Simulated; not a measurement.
# Cs: from a first cell to all-electron results

Program: an electronic-structure code. Level of theory: DFT PBE, with the methods named in each step. These are calculated values, not measurements.

## Step 1: The structure to begin with

Symmetry: Im-3m, No. 229, cubic system. The conventional cell has a = 6.045 Å, b = 6.045 Å, c = 6.045 Å, α = 90.00°, β = 90.00°, γ = 90.00°.

Structure file:

```xyz
1
Lattice="-3.0225 3.0225 3.0225 3.0225 -3.0225 3.0225 3.0225 3.0225 -3.0225" Properties=species:S:1:pos:R:3 pbc="T T T"
Cs    0.0000    0.0000    0.0000
```

## Step 2: Relaxed, PAW

Contents of input.yaml:

```yaml
crystal:
  lattice:
    - [-3.0225, 3.0225, 3.0225]
    - [3.0225, -3.0225, 3.0225]
    - [3.0225, 3.0225, -3.0225]
  atoms:
    - { symbol: Cs, position: [0.0, 0.0, 0.0] }
kpoints:
  mp_grid: { grid: [12, 12, 12] }
scf:
  occupations: { method: fermi_dirac, width: 0.05 }
hamiltonian:
  xc: pbe
  pseudopotentials: { kind: paw }
output:
  forces: true
  stress: true
relax:
  f_tol: 0.003
  max_steps: 80
  cell: {}
```

Started as:

```bash
dft run input.yaml --threads 1 --pin off --max-ram 3072MiB --backend cpu --events-out ev --progress --plain --runs-dir out
```

**Question.** How long does this run take on 1 thread of Arm Neoverse V2, shared host, and how much memory does it need?

About 14 s, with a peak of 0.39 GiB.
